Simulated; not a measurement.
# B3C2: one candidate structure, part 3 of 3

Where does B3C2 go from the start given, Ga3Ni2 type (P-3m1, No. 164)?

DFT PBE, scalar-relativistic, plane waves, PAW. Earlier steps stand in the parts before.

## 4. Full relaxation (candidate A)

input.yaml reads:

```yaml
crystal:
  lattice:
    - [2.6898839144, 0.0, 0.0]
    - [-1.3449419572, 2.3295078031, 0.0]
    - [0.0, 0.0, 7.0514269409]
  atoms:
    - { symbol: B, position: [0.0, 0.0, 0.0] }
    - { symbol: B, position: [0.3333333333, 0.6666666667, 0.781801489] }
    - { symbol: B, position: [0.6666666667, 0.3333333333, 0.218198511] }
    - { symbol: C, position: [0.3333333333, 0.6666666667, 0.2111126276] }
    - { symbol: C, position: [0.6666666667, 0.3333333333, 0.7888873724] }
basis:
  ecutwfc: 420
kpoints:
  mp_grid: { grid: [18, 18, 6] }
hamiltonian:
  xc: pbe
scf:
  occupations: { method: gaussian, width: 0.1 }
output:
  forces: true
  stress: true
  eigenvalues: true
relax:
  adjacent_minimum: "off"
  f_tol: 0.01
  max_steps: 80
  cell: { stress_tol: 0.05 }
```

Started as:

```sh
dft run input.yaml --threads 1 --pin off --max-ram 2560MiB --backend cpu --events-out ev --progress --plain --runs-dir out
```

Standard output:

```text
Warning: RAYON_NUM_THREADS=1 ignored (pool sized by the plan → 1); use --threads N
Engine: dft, x86_64-unknown-linux-gnu
Pseudopotentials: kind: paw
Pseudopotential: B, paw, valence charge 3, recommended cutoff 420 eV (normal), B.paw
Pseudopotential: C, paw, valence charge 4, recommended cutoff 420 eV (normal), C.paw
Functional definition: PBE
  parameter kappa = 0.804
  parameter beta = 0.06672455060314922
  exchange = pbe_x(kappa = kappa, mu = beta*pi^2/3)
  correlation = pbe_c(beta = beta)
Crystal: 5 atoms, lattice volume = 44.185 Å³
Basis set: ecut = 420 eV, 881 PW (Γ), exchange–correlation on 36×36×96 points (8 copies of the dense FFT grid, shifted against one another)
Bands: 14, of which v1, the nominal top of the filled ones, is band 9 counted from 1 (8 counted from 0)
Symmetry: 12 space group operations
Space group: P-3m1 (ITA 164), of the structure as read, at distance tolerance 3.5e-5 Å
k-points: 202 of 1944
Non-local potential: B, projectors of the file, l = 0: 2, l = 1: 2, l = 2: 1
Non-local potential: C, projectors of the file, l = 0: 2, l = 1: 2, l = 2: 1
PAW form: soft (Blöchl's): semilocal exchange-correlation on the pseudo side does not see the compensation charge
PAW one-centre angular grid: B, 110 points (default); XC on 64 Gauss nodes
PAW one-centre angular grid: C, 110 points (default); XC on 64 Gauss nodes
Initial density: superposition of atomic densities (neutral atoms: chi_scale 0, normalization atom), corrected by the library's trained network
Initial wavefunctions: pseudopotential atomic-orbital guess
Functional: x = pbe(κ = 0.804, μ = 0.2195149727645171), c = pbe(β = 0.06672455060314922)
SCF iter   1: F=—  HF=-965.313059 eV  |F-HF|=—  |Δ(HF+E_count)|=         —  Δρ=6.08e-3  dr2=2.73e-2  ethr=1.77e-3  ⟨swp⟩=6.3  Hψ=16853  notcnv=0
preconditioner: auto → LDOS  [metal: Δε(μ)=0.017 eV  Ē_g=11.909 eV  σ=0.100 eV  W_gap=0.10  n_scr=4 (ndim 8)  ℏωp=23.0 eV  f_vac=0.121  D(μ)=1.01/eV (n_scr^D=4)  β→1.0]
SCF iter   2: F=—  HF=-965.312219 eV  |F-HF|=—  |Δ(HF+E_count)|=   8.40e-4  Δρ=2.69e-3  dr2=5.99e-3  ethr=1.61e-4  ⟨swp⟩=2.7  Hψ=6439  notcnv=0  defer=158
SCF iter   3: F=—  HF=-965.310651 eV  |F-HF|=—  |Δ(HF+E_count)|=   1.57e-3  Δρ=4.93e-4  dr2=2.37e-4  ethr=3.52e-5  ⟨swp⟩=2.2  Hψ=3892  notcnv=0  defer=158
SCF iter   4: F=—  HF=-965.310632 eV  |F-HF|=—  |Δ(HF+E_count)|=   1.93e-5  Δρ=9.28e-5  dr2=7.40e-6  ethr=1.40e-6  ⟨swp⟩=2.3  Hψ=4036  notcnv=0  defer=158
SCF iter   5: F=—  HF=-965.310644 eV  |F-HF|=—  |Δ(HF+E_count)|=   1.18e-5  Δρ=1.10e-5  dr2=1.75e-7  ethr=4.35e-8  ⟨swp⟩=2.4  Hψ=4222  notcnv=0  defer=155
SCF iter   6: F=-965.310644 eV  HF=-965.310644 eV  |F-HF|=9.33e-11  |Δ(HF+E_count)|=   6.60e-9  Δρ=1.52e-6  dr2=6.54e-10  ethr=5.88e-10  ⟨swp⟩=9.3  Hψ=14893  notcnv=0
SCF 1 converged in 6 iterations: F = -965.310644 eV  dr2 = 6.54e-10
relax step   1: F+E_penalty+E_count = -965.31064361 eV  Δ(F+E_penalty+E_count) = +0.000e0 eV  max|allowed force component| = 6.001e-2 eV/Å  Δτ_max = 0.0000 Å  P = +0.722 GPa  Ω = 44.185 Å³  (6 SCF iters, dr2 threshold 1.00e-7 eV, accepted)
Crystal: 5 atoms, lattice volume = 44.348 Å³
Initial density: handed on by an earlier stage of this run
Initial wavefunctions: those handed on with the density
iter 1 solved again at ethr=1.13e-5 eV; its pass at ethr=3.10e-3 eV (dr2=1.93e-3 eV) is discarded
SCF iter   1: F=—  HF=-965.311416 eV  |F-HF|=—  |Δ(HF+E_count)|=         —  Δρ=1.86e-3  dr2=1.88e-3  ethr=1.13e-5  ⟨swp⟩=1.3  Hψ=17664  notcnv=0
preconditioner: auto → LDOS  [metal: Δε(μ)=0.023 eV  Ē_g=11.881 eV  σ=0.100 eV  W_gap=0.13  n_scr=4 (ndim 8)  ℏωp=23.0 eV  f_vac=0.122  D(μ)=1.02/eV (n_scr^D=4)  β→1.0]
SCF iter   2: F=—  HF=-965.311082 eV  |F-HF|=—  |Δ(HF+E_count)|=   3.34e-4  Δρ=6.31e-4  dr2=2.83e-4  ethr=1.11e-5  ⟨swp⟩=2.6  Hψ=4215  notcnv=0
SCF iter   3: F=—  HF=-965.311018 eV  |F-HF|=—  |Δ(HF+E_count)|=   6.42e-5  Δρ=1.86e-4  dr2=3.36e-5  ethr=1.67e-6  ⟨swp⟩=2.1  Hψ=4095  notcnv=0
SCF iter   4: F=—  HF=-965.311013 eV  |F-HF|=—  |Δ(HF+E_count)|=   4.99e-6  Δρ=4.91e-5  dr2=2.63e-6  ethr=1.98e-7  ⟨swp⟩=2.3  Hψ=4050  notcnv=0
SCF iter   5: F=-965.311012 eV  HF=-965.311013 eV  |F-HF|=4.88e-8  |Δ(HF+E_count)|=   4.42e-7  Δρ=7.42e-6  dr2=5.93e-8  ethr=2.94e-9  ⟨swp⟩=7.0  Hψ=15176  notcnv=0
SCF 2 converged in 5 iterations: F = -965.311012 eV  dr2 = 5.93e-8
relax step   2: F+E_penalty+E_count = -965.31101248 eV  Δ(F+E_penalty+E_count) = -3.689e-4 eV  max|allowed force component| = 2.637e-2 eV/Å  Δτ_max = 0.0073 Å  P = +0.221 GPa  Ω = 44.348 Å³  energy of the carried Pulay correction = -3.884e-4 eV  (5 SCF iters, dr2 threshold 5.00e-7 eV, accepted)
Crystal: 5 atoms, lattice volume = 44.480 Å³
iter 1 solved again at ethr=3.93e-6 eV; its pass at ethr=3.10e-3 eV (dr2=6.68e-4 eV) is discarded
SCF iter   1: F=—  HF=-965.310959 eV  |F-HF|=—  |Δ(HF+E_count)|=         —  Δρ=1.09e-3  dr2=6.31e-4  ethr=3.93e-6  ⟨swp⟩=2.1  Hψ=18284  notcnv=0
preconditioner: auto → LDOS  [metal: Δε(μ)=0.010 eV  Ē_g=11.876 eV  σ=0.100 eV  W_gap=0.06  n_scr=4 (ndim 8)  ℏωp=23.0 eV  f_vac=0.123  D(μ)=1.01/eV (n_scr^D=4)  β→1.0]
SCF iter   2: F=—  HF=-965.310859 eV  |F-HF|=—  |Δ(HF+E_count)|=   1.00e-4  Δρ=4.02e-4  dr2=1.11e-4  ethr=3.71e-6  ⟨swp⟩=2.5  Hψ=4184  notcnv=0
SCF iter   3: F=—  HF=-965.310845 eV  |F-HF|=—  |Δ(HF+E_count)|=   1.40e-5  Δρ=1.09e-4  dr2=1.14e-5  ethr=6.52e-7  ⟨swp⟩=2.2  Hψ=4164  notcnv=0
SCF iter   4: F=—  HF=-965.310843 eV  |F-HF|=—  |Δ(HF+E_count)|=   1.64e-6  Δρ=2.76e-5  dr2=7.80e-7  ethr=6.70e-8  ⟨swp⟩=2.2  Hψ=3988  notcnv=0
SCF iter   5: F=-965.310843 eV  HF=-965.310843 eV  |F-HF|=1.23e-8  |Δ(HF+E_count)|=   1.31e-7  Δρ=3.74e-6  dr2=1.53e-8  ethr=9.38e-10  ⟨swp⟩=6.4  Hψ=14427  notcnv=0
SCF 3 converged in 5 iterations: F = -965.310843 eV  dr2 = 1.53e-8
relax step   3: F+E_penalty+E_count = -965.31084331 eV  Δ(F+E_penalty+E_count) = +1.692e-4 eV  max|allowed force component| = 1.639e-3 eV/Å  Δτ_max = 0.0047 Å  P = -0.003 GPa  Ω = 44.480 Å³  energy of the carried Pulay correction = -7.012e-4 eV  (5 SCF iters, dr2 threshold 1.60e-7 eV, accepted)
Basis set: ecut = 420 eV, 881 PW (Γ), exchange–correlation on 40×40×96 points (8 copies of the dense FFT grid, shifted against one another)
Initial wavefunctions: pseudopotential atomic-orbital guess (no wavefunctions were taken with the density)
iter 1 solved again at ethr=9.01e-8 eV; its pass at ethr=3.10e-3 eV (dr2=1.53e-5 eV) is discarded
SCF iter   1: F=—  HF=-965.311523 eV  |F-HF|=—  |Δ(HF+E_count)|=         —  Δρ=2.99e-5  dr2=7.89e-8  ethr=9.01e-8  ⟨swp⟩=4.1  Hψ=26492  notcnv=0
preconditioner: auto → LDOS  [metal: Δε(μ)=0.014 eV  Ē_g=11.880 eV  σ=0.100 eV  W_gap=0.08  n_scr=4 (ndim 8)  ℏωp=23.0 eV  f_vac=0.122  D(μ)=1.01/eV (n_scr^D=4)  β→1.0]
SCF iter   2: F=—  HF=-965.311540 eV  |F-HF|=—  |Δ(HF+E_count)|=   1.67e-5  Δρ=5.92e-6  dr2=1.95e-8  ethr=4.64e-10  ⟨swp⟩=3.1  Hψ=5448  notcnv=0
SCF iter   3: F=—  HF=-965.311540 eV  |F-HF|=—  |Δ(HF+E_count)|=   9.78e-9  Δρ=1.52e-6  dr2=7.46e-10  ethr=1.15e-10  ⟨swp⟩=2.0  Hψ=4199  notcnv=0
SCF iter   4: F=-965.311540 eV  HF=-965.311540 eV  |F-HF|=4.26e-11  |Δ(HF+E_count)|=   2.17e-9  Δρ=2.36e-7  dr2=4.00e-11  ethr=1.00e-12  ⟨swp⟩=4.9  Hψ=14864  notcnv=0
SCF 4 converged in 4 iterations: F = -965.311540 eV  dr2 = 4.00e-11
relax step   4: F+E_penalty+E_count = -965.31153959 eV  Δ(F+E_penalty+E_count) = -6.963e-4 eV  max|allowed force component| = 1.711e-3 eV/Å  Δτ_max = 0.0000 Å  P = +0.019 GPa  Ω = 44.480 Å³  stress off target by 5.23e-2 GPa  SCF on the basis re-selected at this cell (its energy is not comparable with the rows above)  (4 SCF iters)
basis re-selected at this cell: Δ(F+E_penalty+E_count) = -6.963e-4 eV, ΔP = +0.022 GPa vs the last step (what re-selecting the basis moved, of the pressure what is left beyond the Pulay correction that the steps carried, after the strain that the cell walked since its last selection, with what the two solves' SCF thresholds leave and, on support functions, any second-order correction that the steps lacked; it is no measure of the basis error at this ecutwfc). The dense FFT grid was sized anew with the basis: this SCF ran on 20×20×48 points, the steps before it on 18×18×48, so part of this shift can come from that change (see relax.cell in the input reference). This SCF's stress stands 5.23e-2 GPa from its target on what of the cell is left free (relax.cell.stress_tol is 5.00e-2 GPa) and its largest allowed force component is 1.71e-3 eV/Å (relax.f_tol is 1.00e-2 eV/Å): not within both, so this SCF does not close the relaxation
Crystal: 5 atoms, lattice volume = 44.542 Å³
iter 1 solved again at ethr=1.38e-6 eV; its pass at ethr=3.10e-3 eV (dr2=2.34e-4 eV) is discarded
SCF iter   1: F=—  HF=-965.311441 eV  |F-HF|=—  |Δ(HF+E_count)|=         —  Δρ=5.95e-4  dr2=2.27e-4  ethr=1.38e-6  ⟨swp⟩=2.0  Hψ=18049  notcnv=0
preconditioner: auto → LDOS  [metal: Δε(μ)=0.010 eV  Ē_g=11.876 eV  σ=0.100 eV  W_gap=0.06  n_scr=4 (ndim 8)  ℏωp=22.9 eV  f_vac=0.123  D(μ)=1.01/eV (n_scr^D=4)  β→1.0]
SCF iter   2: F=—  HF=-965.311410 eV  |F-HF|=—  |Δ(HF+E_count)|=   3.18e-5  Δρ=2.30e-4  dr2=4.33e-5  ethr=1.33e-6  ⟨swp⟩=2.4  Hψ=4068  notcnv=0
SCF iter   3: F=—  HF=-965.311413 eV  |F-HF|=—  |Δ(HF+E_count)|=   3.00e-6  Δρ=6.03e-5  dr2=3.14e-6  ethr=2.55e-7  ⟨swp⟩=2.2  Hψ=4099  notcnv=0
SCF iter   4: F=—  HF=-965.311413 eV  |F-HF|=—  |Δ(HF+E_count)|=   3.70e-9  Δρ=1.30e-5  dr2=1.72e-7  ethr=1.84e-8  ⟨swp⟩=2.4  Hψ=4173  notcnv=0
SCF iter   5: F=-965.311413 eV  HF=-965.311413 eV  |F-HF|=3.22e-9  |Δ(HF+E_count)|=   2.37e-8  Δρ=2.26e-6  dr2=4.24e-9  ethr=4.02e-11  ⟨swp⟩=4.6  Hψ=14477  notcnv=0
SCF 5 converged in 5 iterations: F = -965.311413 eV  dr2 = 4.24e-9
relax step   5: F+E_penalty+E_count = -965.31141264 eV  Δ(F+E_penalty+E_count) = +1.269e-4 eV  max|allowed force component| = 2.337e-3 eV/Å  Δτ_max = 0.0020 Å  P = -0.005 GPa  Ω = 44.542 Å³  energy of the carried Pulay correction = -1.418e-4 eV  (5 SCF iters, dr2 threshold 6.84e-9 eV, accepted)
Crystal: 5 atoms, lattice volume = 44.759 Å³
iter 1 solved again at ethr=1.77e-5 eV; its pass at ethr=3.10e-3 eV (dr2=3.01e-3 eV) is discarded
SCF iter   1: F=—  HF=-965.311510 eV  |F-HF|=—  |Δ(HF+E_count)|=         —  Δρ=2.11e-3  dr2=2.89e-3  ethr=1.77e-5  ⟨swp⟩=2.2  Hψ=18866  notcnv=0
preconditioner: auto → LDOS  [metal: Δε(μ)=0.019 eV  Ē_g=11.866 eV  σ=0.100 eV  W_gap=0.11  n_scr=4 (ndim 8)  ℏωp=22.9 eV  f_vac=0.126  D(μ)=1.00/eV (n_scr^D=4)  β→1.0]
SCF iter   2: F=—  HF=-965.311107 eV  |F-HF|=—  |Δ(HF+E_count)|=   4.03e-4  Δρ=8.33e-4  dr2=5.81e-4  ethr=1.70e-5  ⟨swp⟩=2.4  Hψ=4060  notcnv=0
SCF iter   3: F=—  HF=-965.310935 eV  |F-HF|=—  |Δ(HF+E_count)|=   1.72e-4  Δρ=2.13e-4  dr2=4.01e-5  ethr=3.42e-6  ⟨swp⟩=2.2  Hψ=4071  notcnv=0
SCF iter   4: F=—  HF=-965.310944 eV  |F-HF|=—  |Δ(HF+E_count)|=   8.87e-6  Δρ=4.52e-5  dr2=2.03e-6  ethr=2.36e-7  ⟨swp⟩=2.4  Hψ=4289  notcnv=0
SCF iter   5: F=—  HF=-965.310944 eV  |F-HF|=—  |Δ(HF+E_count)|=   1.54e-7  Δρ=8.07e-6  dr2=5.39e-8  ethr=1.20e-8  ⟨swp⟩=2.3  Hψ=3934  notcnv=0
SCF iter   6: F=—  HF=-965.310944 eV  |F-HF|=—  |Δ(HF+E_count)|=   6.34e-9  Δρ=1.18e-6  dr2=6.56e-10  ethr=3.17e-10  ⟨swp⟩=2.6  Hψ=4327  notcnv=0
SCF iter   7: F=-965.310944 eV  HF=-965.310944 eV  |F-HF|=9.44e-12  |Δ(HF+E_count)|=  1.29e-10  Δρ=2.04e-7  dr2=1.21e-11  ethr=1.00e-12  ⟨swp⟩=6.8  Hψ=14202  notcnv=0
SCF 6 converged in 7 iterations: F = -965.310944 eV  dr2 = 1.21e-11
relax step   6: F+E_penalty+E_count = -965.31094399 eV  Δ(F+E_penalty+E_count) = +4.687e-4 eV  max|allowed force component| = 9.548e-4 eV/Å  Δτ_max = 0.0074 Å  P = -0.026 GPa  Ω = 44.759 Å³  energy of the carried Pulay correction = -6.345e-4 eV  (7 SCF iters, accepted)
iter 1 solved again at ethr=1.03e-7 eV; its pass at ethr=3.10e-3 eV (dr2=1.75e-5 eV) is discarded
SCF iter   1: F=—  HF=-965.311542 eV  |F-HF|=—  |Δ(HF+E_count)|=         —  Δρ=3.00e-5  dr2=5.99e-8  ethr=1.03e-7  ⟨swp⟩=4.1  Hψ=26465  notcnv=0
preconditioner: auto → LDOS  [metal: Δε(μ)=0.015 eV  Ē_g=11.875 eV  σ=0.100 eV  W_gap=0.09  n_scr=4 (ndim 8)  ℏωp=22.9 eV  f_vac=0.125  D(μ)=1.00/eV (n_scr^D=4)  β→1.0]
SCF iter   2: F=—  HF=-965.311557 eV  |F-HF|=—  |Δ(HF+E_count)|=   1.57e-5  Δρ=4.93e-6  dr2=1.29e-8  ethr=3.53e-10  ⟨swp⟩=3.2  Hψ=5680  notcnv=0
SCF iter   3: F=—  HF=-965.311557 eV  |F-HF|=—  |Δ(HF+E_count)|=   1.71e-8  Δρ=1.41e-6  dr2=6.83e-10  ethr=7.60e-11  ⟨swp⟩=2.0  Hψ=4345  notcnv=0
SCF iter   4: F=—  HF=-965.311557 eV  |F-HF|=—  |Δ(HF+E_count)|=   2.13e-9  Δρ=2.69e-7  dr2=7.00e-11  ethr=4.02e-12  ⟨swp⟩=2.3  Hψ=4559  notcnv=0
SCF iter   5: F=-965.311557 eV  HF=-965.311557 eV  |F-HF|=6.82e-13  |Δ(HF+E_count)|=  3.21e-11  Δρ=1.07e-7  dr2=5.14e-12  ethr=1.00e-12  ⟨swp⟩=5.9  Hψ=11637  notcnv=0
SCF 7 converged in 5 iterations: F = -965.311557 eV  dr2 = 5.14e-12
relax step   7: F+E_penalty+E_count = -965.31155740 eV  Δ(F+E_penalty+E_count) = -6.134e-4 eV  max|allowed force component| = 9.065e-4 eV/Å  Δτ_max = 0.0000 Å  P = -0.016 GPa  Ω = 44.759 Å³  stress off target by 3.68e-2 GPa  SCF on the basis re-selected at this cell (its energy is not comparable with the rows above)  (5 SCF iters)
basis re-selected at this cell: Δ(F+E_penalty+E_count) = -6.134e-4 eV, ΔP = +0.009 GPa vs the last step (what re-selecting the basis moved, of the pressure what is left beyond the Pulay correction that the steps carried, after the strain that the cell walked since its last selection, with what the two solves' SCF thresholds leave and, on support functions, any second-order correction that the steps lacked; it is no measure of the basis error at this ecutwfc). This SCF's stress stands 3.68e-2 GPa from its target on what of the cell is left free (relax.cell.stress_tol is 5.00e-2 GPa) and its largest allowed force component is 9.06e-4 eV/Å (relax.f_tol is 1.00e-2 eV/Å): within both
SCF converged after 5 iterations
Free energy (F): -965.311557 eV
Harris-Foulkes:  -965.311557 eV  (|F-HF|=6.82e-13)
Internal energy: -965.306534 eV  (E = F + TS)
E sigma→0 (E₀):  -965.309045 eV
Entropy (-TS):   -0.005024 eV (-1.005 meV/atom)
Fermi energy:    7.001170 eV
--- Per-component energies (eV) ---
  E_band       = -6.334301
  E_kinetic    = 319.084737
  E_local      = -639.928524  (includes V_loc(G=0)·N_el)
  E_nonlocal   = 91.628179
  E_hartree    = 237.491315
  E_xc         = -190.989268
  E_vxc        = -231.499663  (∫ρ·V_xc dr)
  E_paw        = -433.589194  (= ΣΔE_a)
  E_vpaw       = -20.601680  (= ΣTr[D̂ρ^β])
  E_aug_tail   = 0.000007  (compensation charges beyond the density's cutoff)
  E_ewald      = -349.003785
  E_smearing   = -0.005024  (= −TS)
  E_closure    = 0.000000  (closes the sum)
  Σ components = -965.311557   (vs F -965.311557, Δ=0.00e0)
--- Forces (eV/Å), atoms counted from 1 ---
  atom   1  B      0.00000000    -0.00000000     0.00000000
  atom   2  B      0.00000000     0.00000000     0.00087911
  atom   3  B     -0.00000000    -0.00000000    -0.00087911
  atom   4  C      0.00000000     0.00000000     0.00090648
  atom   5  C      0.00000000    -0.00000000    -0.00090648
  max |Σ_I F_I| component: 8.33e-17 eV/Å
--- Stress (GPa, compression-positive) ---
       -0.036849      -0.000000      -0.000000
       -0.000000      -0.036849      -0.000000
       -0.000000      -0.000000       0.025071
  P = ⅓ Tr σ = -0.0162 GPa (-0.162 kbar)
--- Band table (eV; the first three rows and the last of 202) ---
  k-point 0: bands = ["-10.6619", "-8.9714", "-2.3297", "1.4258", "5.5753", "5.5753", "5.7633", "5.7633", "8.6076", "10.3454", "10.3454", "14.0318", "14.5251", "15.1784"]
  k-point 1: bands = ["-10.6589", "-8.9791", "-2.2793", "1.3121", "5.5762", "5.5762", "5.7624", "5.7624", "8.8871", "10.3456", "10.3456", "13.5274", "14.6341", "15.1753"]
  k-point 2: bands = ["-10.6527", "-8.9945", "-2.1716", "1.0858", "5.5779", "5.5779", "5.7603", "5.7603", "9.5795", "10.3458", "10.3458", "12.5908", "14.6972", "15.1689"]
  k-point 201: bands = ["-4.7900", "-4.7900", "-2.7886", "-1.7427", "-1.6698", "-1.6698", "4.1665", "4.1665", "6.4296", "8.3868", "8.3868", "10.9147", "14.5476", "14.5476"]
--- Relaxed structure (5 steps of the walk, 5 accepted, 2 SCFs on fresh bases) ---
  F+E_penalty+E_count = -965.31155740 eV   max|allowed force component| = 9.065e-4 eV/Å   (the final SCF, on the basis selected at the relaxed cell)
  cell:  # Å, volume = 44.7588 Å³
    - [2.6935141668140963, 7.815339442642897e-34, 3.126135777057159e-33]
    - [-1.3467570834070481, 2.3326516939142836, 4.310759658855137e-32]
    - [8.195044373941489e-33, 1.3521823217003454e-31, 7.123756305251075]
  atoms:
    - { symbol: B, position: [4.52966008281118e-33, 4.255027364114916e-33, 2.4601027430561424e-20] }
    - { symbol: B, position: [0.3333333333333333, 0.6666666666666666, 0.7837127479536516] }
    - { symbol: B, position: [0.6666666666666666, 0.3333333333333333, 0.21628725204634852] }
    - { symbol: C, position: [0.3333333333333333, 0.6666666666666666, 0.20815927612515123] }
    - { symbol: C, position: [0.6666666666666666, 0.3333333333333333, 0.7918407238748487] }
```

Wall time 52 s (1 thread of Intel Xeon 6975P-C (Granite Rapids), shared host); peak memory 0.43 GiB.

The steps of the relaxation:

| step | energy from step 1 (eV/cell) | largest force component (eV/Å) | pressure (GPa) | volume (Å³) |
| --- | --- | --- | --- | --- |
| 1 | 0.0000 | 0.0600 | 0.72 | 44.18 |
| 2 | -0.0004 | 0.0264 | 0.22 | 44.35 |
| 3 | -0.0002 | 0.0016 | 0.00 | 44.48 |
| 4 | -0.0009 | 0.0017 | 0.02 | 44.48 |
| 5 | -0.0008 | 0.0023 | -0.01 | 44.54 |
| 6 | -0.0003 | 0.0010 | -0.03 | 44.76 |
| 7 | -0.0009 | 0.0009 | -0.02 | 44.76 |

Step 1 is the start. Steps 4, 7 each repeat the geometry before them on a plane-wave basis chosen anew, so the energy can jump there without any move.

|  | before | after | change |
| --- | --- | --- | --- |
| a (Å) | 2.690 | 2.694 | +0.1 % |
| b (Å) | 2.690 | 2.694 | +0.1 % |
| c (Å) | 7.051 | 7.124 | +1.0 % |
| volume (Å³/atom) | 8.84 | 8.95 | +1.3 % |
| shortest distance (Å) | 1.554 | 1.556 | +0.2 % |
| space group (0.01 Å) | P-3m1 | P-3m1 | same |

Forces and stress were held to the start's 12 operations: a distortion of lower symmetry was not tested.

## 5. Variant: pseudopotentials.kind nc, pseudopotentials.accuracy standard

input.yaml reads:

```yaml
crystal:
  lattice:
    - [2.6935141668, 0.0, 0.0]
    - [-1.3467570834, 2.3326516939, 0.0]
    - [0.0, 0.0, 7.1237563053]
  atoms:
    - { symbol: B, position: [0.0, 0.0, 0.0] }
    - { symbol: B, position: [0.3333333333, 0.6666666667, 0.783712748] }
    - { symbol: B, position: [0.6666666667, 0.3333333333, 0.216287252] }
    - { symbol: C, position: [0.3333333333, 0.6666666667, 0.2081592761] }
    - { symbol: C, position: [0.6666666667, 0.3333333333, 0.7918407239] }
basis:
  ecutwfc: 420
kpoints:
  mp_grid: { grid: [18, 18, 6] }
hamiltonian:
  xc: pbe
  pseudopotentials: { kind: nc, accuracy: standard }
scf:
  occupations: { method: gaussian, width: 0.1 }
output:
  forces: true
  eigenvalues: true
  stress: true
```

Started as:

```sh
dft run input.yaml --threads 1 --pin off --max-ram 2560MiB --backend cpu --events-out ev --progress --plain --runs-dir out
```

Standard output, shortened:

```text
Warning: basis.ecutwfc = 420 eV is below the records' recommended 1115.666836 eV, and the density's cutoff is lower with it unless basis.ecutrho_ratio is high enough to keep the records' density cutoff: compare with a run at a higher cutoff
Warning: RAYON_NUM_THREADS=1 ignored (pool sized by the plan → 1); use --threads N
[...]
Pseudopotentials: kind: nc
Pseudopotential: B, nc, valence charge 3, recommended cutoff 1034.032677 eV (normal), B.nc.paw (PseudoDojo's, or run here from an input of PseudoDojo's; its table is named by hamiltonian.pseudopotentials.accuracy)
[...]
  atom   2  B      0.00000000     0.00000000    -0.09808898
  atom   3  B     -0.00000000    -0.00000000     0.09808898
  atom   4  C      0.00000000     0.00000000     0.04011194
  atom   5  C      0.00000000    -0.00000000    -0.04011194
[...]
--- Stress (GPa, compression-positive) ---
        7.022351      -0.000000      -0.000000
       -0.000000       7.022351       0.000000
       -0.000000       0.000000       1.518212
  P = ⅓ Tr σ = 5.1876 GPa (51.876 kbar)
--- Band table (eV; the first three rows and the last of 202) ---
  k-point 0: bands = ["-10.7251", "-9.0431", "-2.2934", "1.5577", "5.8249", "5.8249", "5.9801", "5.9801", "8.6782", "10.6155", "10.6155", "14.2727", "14.8000", "15.4024"]
[...]
```

It took 6 s on 1 thread of Intel Xeon 6975P-C (Granite Rapids), shared host; peak memory 0.35 GiB.

```tsv
run	ending	energy change	pressure (GPa)	gap (eV)	force (eV/Å)	cycles	time
step 4	converged	-	0.0	0.00	0.00	-	52 s
variant	converged	not comparable	5.2	0.00	0.10	7	6 s
```

Total energies don't compare across a change of potentials; the pressure goes from 0.0 to 5.2 GPa and the largest force goes from 0.00 to 0.10 eV/Å. The cutoff is far under what these potentials recommend, so these values carry a basis error that can be large.

## 6. Ranking

What follows sums up all 3 parts.

Formation energies count from the elements, computed with the same settings in runs not shown here.

Rows marked E are candidates relaxed earlier by the same steps.

| candidate | start | space group at the end | atoms | volume (Å³/atom) | energy above the lowest (meV/atom) | gap on the mesh (eV) | formation energy (eV/atom) |
| --- | --- | --- | --- | --- | --- | --- | --- |
| E1 | A-type sesquioxide type (P-3m1, No. 164) | P-3m1 | 5 | 8.93 | 0.0 | 0.00 | +0.865 |
| A | Ga3Ni2 type (P-3m1, No. 164) | P-3m1 | 5 | 8.95 | 0.0 | 0.00 | +0.865 |

**Reading.** E1 and A end within 0.1 meV/atom of each other in the same space group, most likely the same structure. The ranking holds among these candidates alone. The lowest formation energy here, +0.86 eV/atom, is positive, so the elements lie lower than the structures tried; another structure of the compound can lie lower. Layers here are held mostly by dispersion, which this level lacks, so their spacing and the stiffness across them are unreliable there.
